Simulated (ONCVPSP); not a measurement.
# An ONCV potential for Re, from input to tests

Aim: build the potential from the settings below, then test how well it stands in for the atom: other configurations, scattering, ghost states and the plane-wave cutoff that it needs.

Program: ONCVPSP 4.0.1.1 (patched build). Reference atom: PBEsol, scalar-relativistic, spherical and spin-unpolarised. All values are calculated.

### 1 The atom and the settings

Typed settings, in words:

| Quantity | Value |
| --- | --- |
| element | rhenium (Re, Z = 75) |
| type | optimised norm-conserving Vanderbilt (ONCV) |
| frozen core | [Kr] 4d10 4f14 |
| valence charge | 15 |
| reference configuration | 5s2 5p6 5d5 6s2 |
| partial waves | 5s+6s: rc 1.85 bohr, ncon 5, nbas 10, qcut 4.9 1/bohr, 2 projectors; 5p: rc 2.05 bohr, ncon 4, nbas 8, qcut 7.8 1/bohr, 2 projectors, debl 1.4 Ha; 5d: rc 2.15 bohr, ncon 4, nbas 9, qcut 8.9 1/bohr, 2 projectors, debl 1.6 Ha |
| local potential | polynomial inside 1.15 bohr (lpopt 5, dvloc0 0 Ha) |
| core correction | Teter function fitted to the true core (icmod 2), fcfact 0.55 |

An earlier all-electron run gives the scale for the radii.

All-electron outer shells of the reference configuration (PBEsol, scalar-relativistic, ld1.x):

```csv
shell,level (eV),outermost node (bohr),outermost maximum (bohr)
5s,-85.29,0.52,0.93
5p,-47.03,0.56,1.06
4f,-42.34,–,0.41
6s,-5.98,1.24,2.57
5d,-5.40,0.62,1.43
6p,-1.29,1.48,3.61
```

### 2 Generation

Re.dat

```
# ATOM AND REFERENCE CONFIGURATION
# atsym  z   nc   nv     iexc    psfile
  Re 75.00   10    4  -116133      upf
#
#   n    l    f
    1    0    2.00
    2    0    2.00
    2    1    6.00
    3    0    2.00
    3    1    6.00
    3    2   10.00
    4    0    2.00
    4    1    6.00
    4    2   10.00
    4    3   14.00
    5    0    2.00
    5    1    6.00
    5    2    5.00
    6    0    2.00
#
# PSEUDOPOTENTIAL AND OPTIMIZATION
# lmax
    2
#
#   l,   rc,      ep,       ncon, nbas, qcut
    0    1.85    0.00    5   10    4.90
    1    2.05    0.00    4    8    7.80
    2    2.15    0.00    4    9    8.90
#
# LOCAL POTENTIAL
# lloc, lpopt,  rc(5),   dvloc0
    4    5    1.15    0.00
#
# VANDERBILT-KLEINMAN-BYLANDER PROJECTORs
# l, nproj, debl
    0    2    1.50
    1    2    1.40
    2    2    1.60
#
# MODEL CORE CHARGE
# icmod, fcfact, rcfact
    2    0.55    1.20
#
# LOG DERIVATIVE ANALYSIS
# epsh1, epsh2, depsh
   -5.00    5.00    0.04
#
# OUTPUT GRID
# rlmax, drl
    6.00    0.01
#
# TEST CONFIGURATIONS
# ncnf
    4
# nvcnf
#   n    l    f
    4
    5    0    2.00
    5    1    6.00
    5    2    5.00
    6    0    1.00
#
    4
    5    0    2.00
    5    1    6.00
    5    2    5.00
    6    0    0.00
#
    4
    5    0    2.00
    5    1    6.00
    5    2    4.00
    6    0    0.00
#
    4
    5    0    2.00
    5    1    6.00
    5    2    4.00
    6    0    2.00
#
```

Run with:

```console
$ oncvpsp.x < Re.dat > Re.out
```

Output in Re.out (without the consistency checks and plot data):

```text
ONCVPSP  (Optimized Norm-Conservinng Vanderbilt PSeudopotential)
scalar-relativistic version 4.0.1.1, modified

#   n    l    f        energy (Ha)
    1    0    2.00    -2.6327733E+03
    2    0    2.00    -4.5648140E+02
    2    1    6.00    -3.9837527E+02
    3    0    2.00    -1.0567574E+02
    3    1    6.00    -8.8545952E+01
    3    2   10.00    -6.9129494E+01
    4    0    2.00    -2.2040943E+01
    4    1    6.00    -1.6422504E+01
    4    2   10.00    -9.3772899E+00
    4    3   14.00    -1.5561637E+00
    5    0    2.00    -3.1344368E+00
    5    1    6.00    -1.7283883E+00
    5    2    5.00    -1.9840145E-01
    6    0    2.00    -2.1979029E-01

Reference configufation results
  iterations    30
  all-electron total energy (Ha)   -1.66873825D+04

Begin loop to  construct optimized pseudo wave functions
and semi-local pseudopoentials for all angular momenta

Calculating optimized projector #   1

 for l=   0

    Fraction of norm inside rc  0.978917
    Optimizing pswf for qcut=   4.89 a_B^-1,  ecut=  11.95 Ha
    Residual kinetic energy error=  7.84D-04 Ha

    Energy error per electron        Cutoff
         Ha          eV             Ha
         0.01000     0.27211        5.07
         0.00100     0.02721       11.19
         0.00010     0.00272       75.21
         0.00001     0.00027       89.75

Calculating optimized projector #   2

 for l=   0

    Fraction of norm inside rc  0.102696
    Optimizing pswf for qcut=   4.89 a_B^-1,  ecut=  11.95 Ha
    Residual kinetic energy error=  9.09D-04 Ha

    Energy error per electron        Cutoff
         Ha          eV             Ha
         0.01000     0.27211        4.48
         0.00100     0.02721       11.63
         0.00010     0.00272       44.81
         0.00001     0.00027      101.98

WARNING wellstate: negative energy specified for n= 6 l=  1
WARNING scattering state with energy  0.25000000
WARNING will be used for the first projector

   Wellstate for l =  1  n =  6
     eigenvalue =   0.2500
     asymptotic potential =   0.7500
     half-point radius =  3.3819

Calculating optimized projector #   1

 for l=   1

    Fraction of norm inside rc  0.960704
    Optimizing pswf for qcut=   7.80 a_B^-1,  ecut=  30.39 Ha
    Residual kinetic energy error=  8.77D-09 Ha

    Energy error per electron        Cutoff
         Ha          eV             Ha
         0.01000     0.27211        9.94
         0.00100     0.02721       12.69
         0.00010     0.00272       15.15
         0.00001     0.00027       16.88

Calculating optimized projector #   2

 for l=   1

    Fraction of norm inside rc  0.152615
    Optimizing pswf for qcut=   7.80 a_B^-1,  ecut=  30.39 Ha
    Residual kinetic energy error=  5.67D-08 Ha

    Energy error per electron        Cutoff
         Ha          eV             Ha
         0.01000     0.27211        8.38
         0.00100     0.02721       11.07
         0.00010     0.00272       14.86
         0.00001     0.00027       22.86

   Wellstate for l =  2  n =  7
     eigenvalue =   1.4016
     asymptotic potential =   1.9016
     half-point radius =  4.8632

Calculating optimized projector #   1

 for l=   2

    Fraction of norm inside rc  0.682642
    Optimizing pswf for qcut=   8.91 a_B^-1,  ecut=  39.66 Ha
    Residual kinetic energy error=  1.18D-09 Ha

    Energy error per electron        Cutoff
         Ha          eV             Ha
         0.01000     0.27211       12.51
         0.00100     0.02721       17.26
         0.00010     0.00272       21.68
         0.00001     0.00027       25.67

Calculating optimized projector #   2

 for l=   2

    Fraction of norm inside rc  0.109923
    Optimizing pswf for qcut=   8.91 a_B^-1,  ecut=  39.66 Ha
    Residual kinetic energy error=  7.93D-10 Ha

    Energy error per electron        Cutoff
         Ha          eV             Ha
         0.01000     0.27211       11.92
         0.00100     0.02721       16.41
         0.00010     0.00272       20.51
         0.00001     0.00027       24.15

Construct Vanderbilt / Kleinmman-Bylander projectors

B matrix Hermiticity error, ll=   0
   1   2    4.1706E-04

  Orthonormal projector coefficients  1.1950E+01  2.2674E+00

B matrix Hermiticity error, ll=   1
   1   2    2.9155E-04

  Orthonormal projector coefficients  8.3098E+00  1.1080E+00

B matrix Hermiticity error, ll=   2
   1   2   -1.3837E-04

  Orthonormal projector coefficients  5.4419E+00  5.9534E-01

Model core correction analysis
  based on d2Exc/dn_idn_j

d2excae - all-electron derivatives

   -2.811678D-02   -2.456001D-02   -1.121933D-02   -1.683437D-03
   -2.456004D-02   -2.448967D-02   -1.464271D-02   -2.666980D-03
   -1.121939D-02   -1.464273D-02   -1.755340D-02   -1.203430D-02
   -1.683427D-03   -2.666860D-03   -1.203236D-02   -2.372784D-02

d2excps - pseudofunction derivatives with no core correction

   -5.170558D-02   -3.529468D-02   -1.360120D-02   -3.802886D-03
   -3.529552D-02   -3.232593D-02   -1.705989D-02   -3.459835D-03
   -1.360151D-02   -1.706006D-02   -1.861209D-02   -1.219287D-02
   -3.803994D-03   -3.459765D-03   -1.219091D-02   -2.393437D-02

rms 2nd derivative error    7.428056E-03

amplitude prefactor, scale prefactor
   10.5155    1.1880

d2excps - pseudofunction derivatives with core correction

   -2.549137D-02   -2.240412D-02   -1.081984D-02   -1.696742D-03
   -2.240399D-02   -2.410080D-02   -1.508953D-02   -2.588544D-03
   -1.081983D-02   -1.508955D-02   -1.818952D-02   -1.203865D-02
   -1.696721D-03   -2.588423D-03   -1.203670D-02   -2.375192D-02

rms 2nd derivative error    1.045134E-03

Pseudoatom total energy  -80.576730

Diagnostic tests using Vanderbilt-Kleinman-Bylander pseudopotentials
  1 or more projectors used as specified by nproj input data

   l    rcore       rmatch      e in        delta e   norm test  slope test

   0   1.8589869   1.9154298  -3.1344368   0.0000023   1.0002172   1.0001972
   0   1.8589869   1.9154298  -0.2197903   0.0000023   1.0000360   1.0000293

   1   2.0579840   2.1204689  -1.7283883   0.0000011   1.0001653   1.0001614
   1   2.0579840   2.1204689   0.2500000   0.0000112   1.0001908   1.0001908

   2   2.1588668   2.2244147  -0.1984014   0.0000000   1.0000658   1.0000743
   2   2.1588668   2.2244147   1.4015985   0.0000198   1.0002285   1.0002285

 Testing for bound ghosts
   n   l    E NL Schr. Eq   E Basis Diag.   E Cutoff

   1   0       -3.134434       -3.134434    130.35
   2   0       -0.219788       -0.195883    130.35

   2   1       -1.728387       -1.728387     72.01

   3   2       -0.198401       -0.197312     95.11

 Testing for highly-localized positive-energy ghosts
       l    <radius>/rc     E Basis Diag.   E Cutoff

       0        0.449982        2.605755    130.35  WARNING - GHOST(+)

Test configuration 0

   n   l     f        eae           eps        diff
   1   0  2.0000-2632.77327382
   2   0  2.0000 -456.48140006
   2   1  6.0000 -398.37526985
   3   0  2.0000 -105.67574444
   3   1  6.0000  -88.54595182
   3   2 10.0000  -69.12949373
   4   0  2.0000  -22.04094330
   4   1  6.0000  -16.42250364
   4   2 10.0000   -9.37728986
   4   3 14.0000   -1.55616369
   5   0  2.0000   -3.13443680   -3.13443447    2.32D-06
   5   1  6.0000   -1.72838830   -1.72838715    1.14D-06
   5   2  5.0000   -0.19840145   -0.19840143    1.81D-08
   6   0  2.0000   -0.21979029   -0.21978801    2.29D-06

    Total energies and differences
      AE_ref= -1.66873825D+04  AE_tst= -1.66873825D+04  dif=  0.00D+00
      PS_ref= -8.05767300D+01  PS_tst= -8.05767300D+01  dif=  2.84D-14
      PSP excitation error= -2.84D-14

Test configuration 1

   n   l     f        eae           eps        diff
   1   0  2.0000-2633.06096164
   2   0  2.0000 -456.76697682
   2   1  6.0000 -398.66090924
   3   0  2.0000 -105.96163718
   3   1  6.0000  -88.83184712
   3   2 10.0000  -69.41522810
   4   0  2.0000  -22.32698206
   4   1  6.0000  -16.70850695
   4   2 10.0000   -9.66318021
   4   3 14.0000   -1.84202945
   5   0  2.0000   -3.42070471   -3.42270187   -2.00D-03
   5   1  6.0000   -2.01558219   -2.01600883   -4.27D-04
   5   2  5.0000   -0.47732591   -0.47720773    1.18D-04
   6   0  1.0000   -0.46779349   -0.46798328   -1.90D-04

    Total energies and differences
      AE_ref= -1.66873825D+04  AE_tst= -1.66870410D+04  dif=  3.42D-01
      PS_ref= -8.05767300D+01  PS_tst= -8.02350148D+01  dif=  3.42D-01
      PSP excitation error= -2.02D-04

Test configuration 2

   n   l     f        eae           eps        diff
   1   0  2.0000-2633.38886890
   2   0  2.0000 -457.09201670
   2   1  6.0000 -398.98604385
   3   0  2.0000 -106.28677666
   3   1  6.0000  -89.15699144
   3   2 10.0000  -69.74020279
   4   0  2.0000  -22.65221654
   4   1  6.0000  -17.03369353
   4   2 10.0000   -9.98821076
   4   3 14.0000   -2.16689265
   5   0  2.0000   -3.74530293   -3.75053506   -5.23D-03
   5   1  6.0000   -2.34027928   -2.34159020   -1.31D-03
   5   2  5.0000   -0.78814568   -0.78794375    2.02D-04

    Total energies and differences
      AE_ref= -1.66873825D+04  AE_tst= -1.66864403D+04  dif=  9.42D-01
      PS_ref= -8.05767300D+01  PS_tst= -7.96338119D+01  dif=  9.43D-01
      PSP excitation error= -7.58D-04

Test configuration 3

   n   l     f        eae           eps        diff
   1   0  2.0000-2633.88196057
   2   0  2.0000 -457.58693266
   2   1  6.0000 -399.48097389
   3   0  2.0000 -106.77896430
   3   1  6.0000  -89.64918747
   3   2 10.0000  -70.23290209
   4   0  2.0000  -23.14361721
   4   1  6.0000  -17.52513951
   4   2 10.0000  -10.47974135
   4   3 14.0000   -2.65739044
   5   0  2.0000   -4.22898858   -4.23550637   -6.52D-03
   5   1  6.0000   -2.81395529   -2.81654893   -2.59D-03
   5   2  4.0000   -1.21597007   -1.21612116   -1.51D-04

    Total energies and differences
      AE_ref= -1.66873825D+04  AE_tst= -1.66854423D+04  dif=  1.94D+00
      PS_ref= -8.05767300D+01  PS_tst= -7.86356737D+01  dif=  1.94D+00
      PSP excitation error= -8.58D-04

Test configuration 4

   n   l     f        eae           eps        diff
   1   0  2.0000-2633.16737780
   2   0  2.0000 -456.87810920
   2   1  6.0000 -398.77192233
   3   0  2.0000 -106.07099085
   3   1  6.0000  -88.94119934
   3   2 10.0000  -69.52510056
   4   0  2.0000  -22.43585593
   4   1  6.0000  -16.81748592
   4   2 10.0000   -9.77242569
   4   3 14.0000   -1.95083826
   5   0  2.0000   -3.52556695   -3.52470013    8.67D-04
   5   1  6.0000   -2.11310674   -2.11345803   -3.51D-04
   5   2  4.0000   -0.54772517   -0.54804772   -3.23D-04
   6   0  2.0000   -0.50468225   -0.50452557    1.57D-04

    Total energies and differences
      AE_ref= -1.66873825D+04  AE_tst= -1.66870149D+04  dif=  3.68D-01
      PS_ref= -8.05767300D+01  PS_tst= -8.02090336D+01  dif=  3.68D-01
      PSP excitation error= -1.28D-04
```

It took 7.2 s on 1 thread of Neoverse-N1, shared host.

The projector energies used in the p channel were -1.728, 0.250 Ha; the program set a typed value aside.

All-electron and pseudo partial waves u(r) = r·R(r), from the program's wave files:

```tsv
r (bohr)	5p AE	5p PS	5s AE	5s PS
0.108	0.2579	0.0288	0.2509	0.1960
0.215	0.0701	0.1103	0.0607	0.3841
0.322	-0.4946	0.2343	-0.6048	0.5573
0.430	-0.4763	0.3872	-0.4579	0.7079
0.538	-0.0902	0.5497	0.0983	0.8291
0.645	0.3483	0.7023	0.6266	0.9190
0.752	0.6979	0.8313	0.9764	0.9766
0.860	0.9247	0.9266	1.1435	0.9991
0.968	1.0367	0.9812	1.1689	0.9858
1.075	1.0617	0.9948	1.1053	0.9436
1.182	1.0284	0.9721	0.9941	0.8803
1.290	0.9585	0.9198	0.8625	0.7994
1.398	0.8696	0.8468	0.7295	0.7036
1.505	0.7744	0.7627	0.6067	0.5996
1.612	0.6795	0.6745	0.4975	0.4964
1.720	0.5888	0.5871	0.4027	0.4026
1.828	0.5057	0.5052	0.3232	0.3231
1.935	0.4319	0.4318	0.2581	0.2581
2.042	0.3668	0.3668	0.2050	0.2050
2.150	0.3097	0.3097	0.1618	0.1617
2.258	0.2605	0.2605	0.1272	0.1271
2.365	0.2188	0.2188	0.0999	0.0998
2.472	0.1833	0.1833	0.0782	0.0782
2.580	0.1530	0.1529	0.0610	0.0610
2.688	0.1274	0.1274	0.0475	0.0474
2.795	0.1061	0.1061	0.0369	0.0369
```

Densities times 4π (e/bohr³); a dash where the program caps the true core:

```tsv
r (bohr)	pseudo valence	true core	model core
0.108	7.741	–	113.3
0.322	9.921	–	88.54
0.538	12.11	–	53.11
0.752	12.37	39.25	24
0.968	10.22	7.759	7.592
1.182	7.046	1.869	1.524
1.398	4.248	0.5135	0.1345
1.612	2.427	0.1565	0.0003111
1.828	1.407	0.05019	0.002454
2.042	0.8702	0.01701	0.0004071
2.258	0.5686	0.005909	4.55e-05
2.472	0.3895	0.002134	8.672e-05
2.688	0.2731	0.0007819	1.669e-06
```

### 3 Transferability, from the output's test configurations

Excitation and ionisation energies from 5s2 5p6 5d5 6s2, with the error of the potential.

```tsv
valence configuration	charge	ΔE all-electron (eV)	error AE − PS (meV)
5s2 5p6 5d5 6s1	+1	9.293	-5.5
5s2 5p6 5d5 6s0	+2	25.637	-21
5s2 5p6 5d4 6s0	+3	52.795	-23
5s2 5p6 5d4 6s2	+1	10.002	-3.5
```

### 4 Logarithmic derivatives

Taken from the files of the generation run. The phase is arctan(r·R′/R) of the radial function R, unwrapped, with energies in Ha. A pole is an energy at which the radial function vanishes at the test radius. The pseudo phase is shifted by a multiple of π to meet the all-electron one at the reference energy. Levels narrower than the energy grid can be missing from the poles. The last column is the largest difference on the grid between −0.5 and +0.5 Ha.

```tsv
channel	radius (bohr)	reference (Ha)	poles AE	poles PS	window around the reference with phases within 0.05 rad (Ha)	largest difference near zero (rad)
s	1.88	-0.22	-2.95, 4.38	-2.95, 2.54, 4.86	below 2.3	0.002
p	2.08	-1.73	-1.51, 4.20	-1.51, 4.09	the whole range	0.000
d	2.18	-0.20	0.41	0.41	the whole range	0.000
```

Phases (rad) along the scan:

```tsv
E (Ha)	s AE	s PS	d AE	d PS
-4.96	1.302	1.302	1.397	1.397
-4.48	1.258	1.258	1.385	1.385
-4.00	1.165	1.164	1.371	1.371
-3.52	0.665	0.664	1.354	1.354
-3.04	-1.496	-1.496	1.331	1.331
-2.56	-1.723	-1.723	1.299	1.299
-2.08	-1.817	-1.817	1.252	1.252
-1.60	-1.902	-1.902	1.170	1.169
-1.12	-2.012	-2.012	0.982	0.982
-0.64	-2.193	-2.193	0.216	0.216
-0.16	-2.560	-2.560	-1.183	-1.183
0.32	-3.281	-3.284	-1.535	-1.535
0.80	-3.951	-3.958	-1.696	-1.696
1.28	-4.274	-4.285	-1.854	-1.854
1.76	-4.434	-4.452	-2.155	-2.155
2.24	-4.527	-4.571	-3.133	-3.133
2.72	-4.588	-7.136	-4.128	-4.130
3.20	-4.634	-7.722	-4.419	-4.420
3.68	-4.669	-7.777	-4.540	-4.540
4.16	-4.700	-7.813	-4.608	-4.609
4.64	-4.727	-7.842	-4.655	-4.656
```

### 5 Plane-wave cutoff and ghosts

From the same output: the cutoffs (Ha) at which the residual kinetic energy of the hardest occupied pseudo-wave falls to 1 and 0.1 mHa per electron are 17 Ha and 75 Ha.

The program's own ghost test: no bound ghost flagged; GHOST(+) flagged for s at 70.9 eV.

Cutoff (Ha) at which the first wave of each channel reaches a given error (Ha per electron):

```tsv
error	s	p	d
1.0e-02	5.1	9.9	12.5
3.2e-03	6.0	11.4	15.0
1.0e-03	11.2	12.7	17.3
3.2e-04	33.6	13.9	19.5
1.0e-04	75.2	15.2	21.7
3.2e-05	84.4	16.0	23.7
1.0e-05	89.7	16.9	25.7
```

### 6 Results

| quantity | value |
| --- | --- |
| cutoffs for 1 and 0.1 mHa per electron, occupied waves | 17 Ha and 75 Ha |
| bound ghosts | none found |
| GHOST(+) flags | s at 71 eV |
| largest test error (AE − PS) | -23 meV, for 5s2 5p6 5d4 6s0 |
| largest phase difference near zero energy, channels read | 0.002 rad |
| rms error of d²Exc/dn², without and with the model core | 7.43 and 1.05 mHa |
| projector energies reset by the program | p: -1.728, 0.250 Ha |

The worst unpolarised test, 5s2 5p6 5d4 6s0, is off by 23 meV on 52.8 eV; by total energies transferability rates as good. By its cutoff, 17 Ha for the looser tolerance, it is soft on the atom at that tolerance. The tighter tolerance needs 75 Ha, and converged work needs a cutoff nearer that. At the looser tolerance the 5d wave is the slowest; 5p needs 13 Ha. No bound ghost shows below the valence levels. Near zero energy the phases of the channels with partial waves agree within 0.002 rad. The program also flags highly localised states, GHOST(+) (s). 
